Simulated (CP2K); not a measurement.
**One shape, several levels: CH4ClFOSi (SMILES C[Si](O)(F)Cl)**

We compute a comparison of 4 runs (B3LYP/6-31G*, PBE/TZV2P-MOLOPT-PBE-GTH, PBE0/TZV2P-MOLOPT-PBE0-GTH, revPBE-D3(BJ)/TZV2P-MOLOPT-PBE-GTH) of CH4ClFOSi. 

The results are computed with CP2K 2026.2.

7 further runs of the same task are left out: 2 that didn't finish, 5 set aside as unsound or not needed. Runs told in other sessions of the task aren't counted.

### Step 1. Starting point

CH4ClFOSi: 9 atoms, total charge 0, spin state singlet. SMILES: `C[Si](O)(F)Cl`. The coordinates come from a PBE0-D4/def2-TZVP relaxation. This is one conformer, not always the lowest.

Bond lengths: C1–Si2 1.834 Å, Si2–O3 1.623 Å, Si2–F4 1.591 Å, Si2–Cl5 2.049 Å, C1–H6 1.091 Å, C1–H7 1.091 Å, C1–H8 1.092 Å, O3–H9 0.958 Å. Some angles: C1–Si2–O3 109.4°, C1–Si2–F4 110.3°, C1–Si2–Cl5 112.0°, O3–Si2–F4 109.9°, O3–Si2–Cl5 110.0°, F4–Si2–Cl5 105.2°, Si2–C1–H6 110.4°, Si2–C1–H7 110.5°, Si2–C1–H8 110.0°, Si2–O3–H9 119.2°.

### Step 2. The energy at B3LYP/6-31G(d) (spherical functions) (run 1)

The input, calc.inp:

```
&force_eval
   method QS
   &dft
      basis_set_file_name ./6_31gs.basis
      potential_file_name POTENTIAL
      charge 0
      multiplicity 1
      &qs
         method GAPW
         eps_default 1.0E-10
      &end qs
      &mgrid
         cutoff 280
         rel_cutoff 50
         ngrids 4
      &end mgrid
      &poisson
         periodic NONE
         poisson_solver MULTIPOLE
      &end poisson
      &scf
         scf_guess ATOMIC
         eps_scf 1.0E-06
         max_scf 40
         &ot ON
            minimizer DIIS
            preconditioner FULL_ALL
         &end ot
         &outer_scf
            eps_scf 1.0E-06
            max_scf 8
         &end outer_scf
      &end scf
      &xc
         &xc_functional
            &hyb_gga_xc_b3lyp
            &end hyb_gga_xc_b3lyp
         &end xc_functional
         &hf
            fraction 0.2
            &screening
               eps_schwarz 1.0E-10
               screen_on_initial_p F
            &end screening
            &interaction_potential
               potential_type COULOMB
            &end interaction_potential
            &memory
               max_memory 1050
            &end memory
         &end hf
      &end xc
      &print
         &moments
            periodic F
            reference COM
            max_moment 1
         &end moments
         &mo_cubes
            nlumo 5
            nhomo -1
            write_cube F
         &end mo_cubes
         &lowdin ON
         &end lowdin
         &hirshfeld OFF
         &end hirshfeld
      &end print
   &end dft
   &subsys
      &cell
         abc [angstrom] 10.7 10.3 9.9
         periodic NONE
      &end cell
      &coord
         UNIT bohr
         C     -2.1588231    -0.3375051     0.9679177
         Si     1.0607033     0.4127162    -0.0718096
         O      1.9806220    -1.6754312    -2.1212176
         F      2.9353116     0.4352039     2.2793877
         Cl     1.3027772     3.9637005    -1.5970075
         H     -3.4650018    -0.2681521    -0.6264442
         H     -2.7898027     1.0104366     2.3956058
         H     -2.2143811    -2.2342232     1.7808779
         H      3.5162134    -1.3946179    -3.0398134
      &end coord
      &topology
         &center_coordinates
         &end center_coordinates
      &end topology
      &kind C
         basis_set 6-31Gs
         potential ALL
         lebedev_grid 194
         radial_grid 100
      &end kind
      &kind Si
         basis_set 6-31Gs
         potential ALL
         lebedev_grid 194
         radial_grid 100
      &end kind
      &kind O
         basis_set 6-31Gs
         potential ALL
         lebedev_grid 194
         radial_grid 100
      &end kind
      &kind F
         basis_set 6-31Gs
         potential ALL
         lebedev_grid 194
         radial_grid 100
      &end kind
      &kind Cl
         basis_set 6-31Gs
         potential ALL
         lebedev_grid 194
         radial_grid 100
      &end kind
      &kind H
         basis_set 6-31Gs
         potential ALL
         lebedev_grid 194
         radial_grid 100
      &end kind
   &end subsys
&end force_eval
&global
   project calc
   run_type ENERGY
   print_level MEDIUM
&end global
```

Started as:

```bash
$ OMP_NUM_THREADS=1 cp2k.psmp calc.inp > calc.out
```

What it wrote:

```text
CP2K| version string:                                       CP2K version 2026.2
[...]
 GLOBAL| Method name                                                        CP2K
[...]
 GLOBAL| Run type                                                         ENERGY
[...]
 DFT| Spin restricted Kohn-Sham (RKS) calculation                            RKS
 DFT| Multiplicity                                                             1
[...]
 DFT| Charge                                                                   0
[...]
 FUNCTIONAL| HYB_GGA_XC_B3LYP:
[...]
 QS| Method:                                                                GAPW
[...]
 QS| Density cutoff [a.u.]:                                                140.0
[...]
 QS| Relative density cutoff [a.u.]:                                        25.0
[...]
                             - Atoms:                                          9
[...]
                             - Spherical basis functions:                     86
[...]
 Number of electrons:                                                         58
[...]
     1 OT DIIS     0.15E+00   10.1     0.35001378      -934.5901804897 -9.35E+02
[...]
    40 OT DIIS     0.15E+00    2.0     0.00000090      -965.4373638836 -1.95E-09
  *** SCF run converged in    40 steps ***
[...]
  Overlap energy of the core charge distribution:               0.00000268469358
  Self energy of the core charge distribution:               -536.73098600863227
  Core Hamiltonian energy:                                   -443.40234649977083
  Hartree energy:                                             134.56392294986696
  Exchange-correlation energy:                                -16.19313712662240
  Hartree-Fock Exchange energy:                               -14.60450977196895
[...]
                     Mulliken Population Analysis
 #  Atom  Element  Kind  Atomic population                           Net charge
       1     C        1          6.681504                             -0.681504
       2     Si       2         13.025481                              0.974519
       3     O        3          8.676343                             -0.676343
       4     F        4          9.363521                             -0.363521
       5     Cl       5         17.273606                             -0.273606
       6     H        6          0.807468                              0.192532
       7     H        6          0.807644                              0.192356
       8     H        6          0.805197                              0.194803
       9     H        6          0.559237                              0.440763
 # Total charge                             58.000000                  0.000000
[...]
  Dipole moment [Debye]
    X= -0.4653978E+00 Y= -0.1050344E+01 Z= -0.4655071E+00  Total=      1.2395623
[...]
 WARNING : did not converge in ot_eigensolver
 number of iterations          299  exceeded maximum
 current gradient / target gradient   1.8867070278863709E-004  /    1.0000000000000001E-005
[...]
 HOMO - LUMO gap [eV] :    9.852057
 ENERGY| Total FORCE_EVAL ( QS ) energy [hartree]           -965.437363883584908
[...]
```

Run time: 93 s. Hardware: 1 thread of Intel Xeon Platinum 8488C (Sapphire Rapids), shared host; peak memory 0.66 GiB.

### Step 3. The energy at PBE/TZV2P-MOLOPT-PBE-GTH (core potential) (run 2)

The input, molecule.xyz:

```xyz
9

C     -1.142400    -0.178600     0.512200
Si     0.561300     0.218400    -0.038000
O      1.048100    -0.886600    -1.122500
F      1.553300     0.230300     1.206200
Cl     0.689400     2.097500    -0.845100
H     -1.833600    -0.141900    -0.331500
H     -1.476300     0.534700     1.267700
H     -1.171800    -1.182300     0.942400
H      1.860700    -0.738000    -1.608600
```

The input, run.inp:

```
&GLOBAL
  PROJECT_NAME run
  RUN_TYPE ENERGY
  PRINT_LEVEL MEDIUM
&END GLOBAL

&FORCE_EVAL
  METHOD QUICKSTEP
  &DFT
    BASIS_SET_FILE_NAME BASIS_MOLOPT_UZH
    POTENTIAL_FILE_NAME POTENTIAL_UZH
    &QS
      METHOD GPW
      EPS_DEFAULT 1.0E-10
    &END QS
    &MGRID
      CUTOFF 400
      REL_CUTOFF 50
      NGRIDS 4
    &END MGRID
    &POISSON
      PERIODIC NONE
      POISSON_SOLVER MULTIPOLE
    &END POISSON
    &SCF
      SCF_GUESS ATOMIC
      EPS_SCF 1.0E-06
      MAX_SCF 40
      &OT
        MINIMIZER DIIS
        PRECONDITIONER FULL_ALL
      &END OT
      &OUTER_SCF
        EPS_SCF 1.0E-06
        MAX_SCF 8
      &END OUTER_SCF
    &END SCF
    &XC
      &XC_FUNCTIONAL PBE
      &END XC_FUNCTIONAL
    &END XC
    ! extra output
    &PRINT
      &MOMENTS
        PERIODIC F
        REFERENCE COM
        MAX_MOMENT 1
      &END MOMENTS
      &MO_CUBES
        NLUMO 1
        NHOMO -1
        WRITE_CUBE F
      &END MO_CUBES
      &HIRSHFELD OFF
      &END HIRSHFELD
    &END PRINT
  &END DFT
  ! atoms, cell and kinds
  &SUBSYS
    &CELL
      ABC 10.7 10.3 9.9
      PERIODIC NONE
    &END CELL
    &TOPOLOGY
      COORD_FILE_NAME molecule.xyz
      COORD_FILE_FORMAT XYZ
      &CENTER_COORDINATES
      &END CENTER_COORDINATES
    &END TOPOLOGY
    &KIND C
      BASIS_SET TZV2P-MOLOPT-PBE-GTH-q4
      POTENTIAL GTH-PBE-q4
    &END KIND
    &KIND Si
      BASIS_SET TZV2P-MOLOPT-PBE-GTH-q4
      POTENTIAL GTH-PBE-q4
    &END KIND
    &KIND O
      BASIS_SET TZV2P-MOLOPT-PBE-GTH-q6
      POTENTIAL GTH-PBE-q6
    &END KIND
    &KIND F
      BASIS_SET TZV2P-MOLOPT-PBE-GTH-q7
      POTENTIAL GTH-PBE-q7
    &END KIND
    &KIND Cl
      BASIS_SET TZV2P-MOLOPT-PBE-GTH-q7
      POTENTIAL GTH-PBE-q7
    &END KIND
    &KIND H
      BASIS_SET TZV2P-MOLOPT-PBE-GTH-q1
      POTENTIAL GTH-PBE-q1
    &END KIND
  &END SUBSYS
&END FORCE_EVAL
```

Started as:

```bash
$ OMP_NUM_THREADS=1 cp2k.psmp run.inp > run.out
```

What it wrote, cut to the lines that bear on the results:

```text
CP2K| version string:                                       CP2K version 2026.2
[...]
 GLOBAL| Method name                                                        CP2K
[...]
 GLOBAL| Run type                                                         ENERGY
[...]
 DFT| Spin restricted Kohn-Sham (RKS) calculation                            RKS
 DFT| Multiplicity                                                             1
[...]
 DFT| Charge                                                                   0
[...]
 FUNCTIONAL| PBE:
 QS| Method:                                                                 GPW
[...]
 QS| Density cutoff [a.u.]:                                                200.0
[...]
 QS| Relative density cutoff [a.u.]:                                        25.0
[...]
                             - Atoms:                                          9
[...]
                             - Spherical basis functions:                    201
[...]
 Number of electrons:                                                         32
[...]
     1 OT DIIS     0.15E+00    2.2     0.10859430       -64.4396119282 -6.44E+01
[...]
    30 OT DIIS     0.15E+00    1.7     0.00000076       -67.4283599911 -2.72E-10
  *** SCF run converged in    30 steps ***
[...]
  Overlap energy of the core charge distribution:               0.00000097475990
  Self energy of the core charge distribution:               -168.81194973833561
  Core Hamiltonian energy:                                     46.39716385410108
  Hartree energy:                                              70.59636705956707
  Exchange-correlation energy:                                -15.60994214119422
  Total energy:                                               -67.42835999110179
[...]
                     Mulliken Population Analysis
 #  Atom  Element  Kind  Atomic population                           Net charge
       1     C        1          4.040900                             -0.040900
       2     Si       2          3.085108                              0.914892
       3     O        3          6.376934                             -0.376934
       4     F        4          7.356578                             -0.356578
[...]
  Dipole moment [Debye]
    X= -0.6405790E+00 Y= -0.7647783E+00 Z= -0.5358113E+00  Total=      1.1323962
[...]
 HOMO - LUMO gap [eV] :    7.310107
 ENERGY| Total FORCE_EVAL ( QS ) energy [hartree]            -67.428359991101786
[...]
```

Run time: 62 s. Hardware: 1 thread of Intel Xeon Platinum 8488C (Sapphire Rapids), shared host; peak memory 0.87 GiB.

Run 3 isn't shown in full; the table further down has it.

### Step 4. A single-point energy at revPBE-D3(BJ)/TZV2P-MOLOPT-PBE-GTH (core potential) (run 4)

The input, molecule.inp:

```
&GLOBAL
   PROJECT_NAME molecule
   RUN_TYPE ENERGY
   PRINT_LEVEL MEDIUM
&END GLOBAL

&FORCE_EVAL
   METHOD QUICKSTEP
   &DFT
      BASIS_SET_FILE_NAME BASIS_MOLOPT_UZH
      POTENTIAL_FILE_NAME POTENTIAL_UZH
      CHARGE 0
      MULTIPLICITY 1
      &QS
         METHOD GPW
         EPS_DEFAULT 1.0E-10
      &END QS
      &MGRID
         CUTOFF 400
         REL_CUTOFF 50
         NGRIDS 4
      &END MGRID
      # no periodic images
      &POISSON
         PERIODIC NONE
         POISSON_SOLVER MULTIPOLE
      &END POISSON
      &SCF
         SCF_GUESS ATOMIC
         EPS_SCF 1.0E-06
         MAX_SCF 30
         &OT ON
            MINIMIZER CG
            PRECONDITIONER FULL_SINGLE_INVERSE
         &END OT
         &OUTER_SCF
            EPS_SCF 1.0E-06
            MAX_SCF 5
         &END OUTER_SCF
      &END SCF
      &XC
         &XC_FUNCTIONAL
            &PBE
               PARAMETRIZATION REVPBE
            &END PBE
         &END XC_FUNCTIONAL
         &VDW_POTENTIAL
            POTENTIAL_TYPE PAIR_POTENTIAL
            &PAIR_POTENTIAL
               TYPE DFTD3(BJ)
               PARAMETER_FILE_NAME dftd3.dat
               REFERENCE_FUNCTIONAL revPBE
               R_CUTOFF 15
            &END PAIR_POTENTIAL
         &END VDW_POTENTIAL
      &END XC
      # extra output
      &PRINT
         &MOMENTS
            PERIODIC F
            REFERENCE COM
            MAX_MOMENT 1
         &END MOMENTS
         &MO_CUBES
            NLUMO 3
            NHOMO -1
            WRITE_CUBE F
         &END MO_CUBES
         &HIRSHFELD OFF
         &END HIRSHFELD
      &END PRINT
   &END DFT
   &SUBSYS
      # vacuum box
      &CELL
         ABC [angstrom] 10.7 10.3 9.9
         PERIODIC NONE
      &END CELL
      &COORD
         C     -1.142400    -0.178600     0.512200
         Si     0.561300     0.218400    -0.038000
         O      1.048100    -0.886600    -1.122500
         F      1.553300     0.230300     1.206200
         Cl     0.689400     2.097500    -0.845100
         H     -1.833600    -0.141900    -0.331500
         H     -1.476300     0.534700     1.267700
         H     -1.171800    -1.182300     0.942400
         H      1.860700    -0.738000    -1.608600
      &END COORD
      &TOPOLOGY
         &CENTER_COORDINATES
         &END CENTER_COORDINATES
      &END TOPOLOGY
      &KIND C
         BASIS_SET TZV2P-MOLOPT-PBE-GTH-q4
         POTENTIAL GTH-PBE-q4
      &END KIND
      &KIND Si
         BASIS_SET TZV2P-MOLOPT-PBE-GTH-q4
         POTENTIAL GTH-PBE-q4
      &END KIND
      &KIND O
         BASIS_SET TZV2P-MOLOPT-PBE-GTH-q6
         POTENTIAL GTH-PBE-q6
      &END KIND
      &KIND F
         BASIS_SET TZV2P-MOLOPT-PBE-GTH-q7
         POTENTIAL GTH-PBE-q7
      &END KIND
      &KIND Cl
         BASIS_SET TZV2P-MOLOPT-PBE-GTH-q7
         POTENTIAL GTH-PBE-q7
      &END KIND
      &KIND H
         BASIS_SET TZV2P-MOLOPT-PBE-GTH-q1
         POTENTIAL GTH-PBE-q1
      &END KIND
   &END SUBSYS
&END FORCE_EVAL
```

Started as:

```bash
$ OMP_NUM_THREADS=1 cp2k.psmp -i molecule.inp > molecule.out 2>&1
```

What it wrote, cut to the lines that bear on the results:

```text
CP2K| version string:                                       CP2K version 2026.2
[...]
 GLOBAL| Method name                                                        CP2K
[...]
 GLOBAL| Run type                                                         ENERGY
[...]
 DFT| Spin restricted Kohn-Sham (RKS) calculation                            RKS
 DFT| Multiplicity                                                             1
[...]
 DFT| Charge                                                                   0
[...]
 FUNCTIONAL| PBE:
[...]
 QS| Method:                                                                 GPW
[...]
 QS| Density cutoff [a.u.]:                                                200.0
[...]
 QS| Relative density cutoff [a.u.]:                                        25.0
[...]
                             - Atoms:                                          9
[...]
                             - Spherical basis functions:                    201
[...]
 Number of electrons:                                                         32
[...]
     1 OT CG       0.80E-01    1.8     0.09575187       -64.5270180386 -6.45E+01
[...]
     3 OT CG       0.12E+00    1.9     0.00000056       -67.5249030689 -5.52E-10
  *** SCF run converged in     3 steps ***
[...]
  Overlap energy of the core charge distribution:               0.00000097475990
  Self energy of the core charge distribution:               -168.81194973833561
  Core Hamiltonian energy:                                     46.48061016614794
  Hartree energy:                                              70.53633161090463
  Exchange-correlation energy:                                -15.71212333788347
  Dispersion energy:                                           -0.01777274446362
  Total energy:                                               -67.52490306887023
[...]
                     Mulliken Population Analysis
 #  Atom  Element  Kind  Atomic population                           Net charge
       1     C        1          4.043679                             -0.043679
       2     Si       2          3.107707                              0.892293
       3     O        3          6.360041                             -0.360041
[...]
  Dipole moment [Debye]
    X= -0.6300277E+00 Y= -0.7683876E+00 Z= -0.5324475E+00  Total=      1.1273220
[...]
 HOMO - LUMO gap [eV] :    7.327879
 ENERGY| Total FORCE_EVAL ( QS ) energy [hartree]            -67.524903068870231
[...]
```

Wall time 1.7 min (1 thread of Intel Xeon Platinum 8488C (Sapphire Rapids), shared host); peak memory 0.89 GiB.

### Step 5. The series

| run | level | core potential | scheme | energy (Eh) | dipole moment (D) | HOMO energy (eV) | LUMO energy (eV) | wall time |
| --- | --- | --- | --- | --- | --- | --- | --- | --- |
| 1 | B3LYP/6-31G* (spherical functions) | none | GAPW | -965.437364 | 1.24 | -8.82 | 1.03 | 93 s |
| 2 | PBE/TZV2P-MOLOPT-PBE-GTH (core potential) | GTH-PBE | GPW | -67.428360 | 1.13 | -7.78 | -0.47 | 62 s |
| 3 | PBE0/TZV2P-MOLOPT-PBE0-GTH (core potential) | GTH-PBE0 | GPW | -67.400820 | 1.14 | -9.31 | 0.29 | 65 s |
| 4 | revPBE-D3(BJ)/TZV2P-MOLOPT-PBE-GTH (core potential) | GTH-PBE | GPW | -67.524903 | 1.13 | -7.72 | -0.39 | 1.7 min |

### Step 6. What came out

```
                quantity          value
     run 4: total energy   -67.52490 Eh
    run 4: dipole moment         1.13 D
      run 4: HOMO energy       -7.72 eV
      run 4: LUMO energy       -0.39 eV
    run 4: HOMO–LUMO gap        7.33 eV
run 4: dispersion energy  -46.66 kJ/mol
```

What this shows: The dipole moment (its size) runs from 1.13 D (revPBE-D3(BJ)/TZV2P-MOLOPT-PBE-GTH) to 1.24 D (B3LYP/6-31G*). The two ends differ in method and basis and core potential. The HOMO–LUMO gap runs from 7.31 eV (PBE/TZV2P-MOLOPT-PBE-GTH) to 9.85 eV (B3LYP/6-31G*). Totals of different functionals can't be ranked against each other. Some runs of one species differ in core potentials or relativity; totals across that change don't compare. All runs together took 5.3 min, the longest 1.7 min.
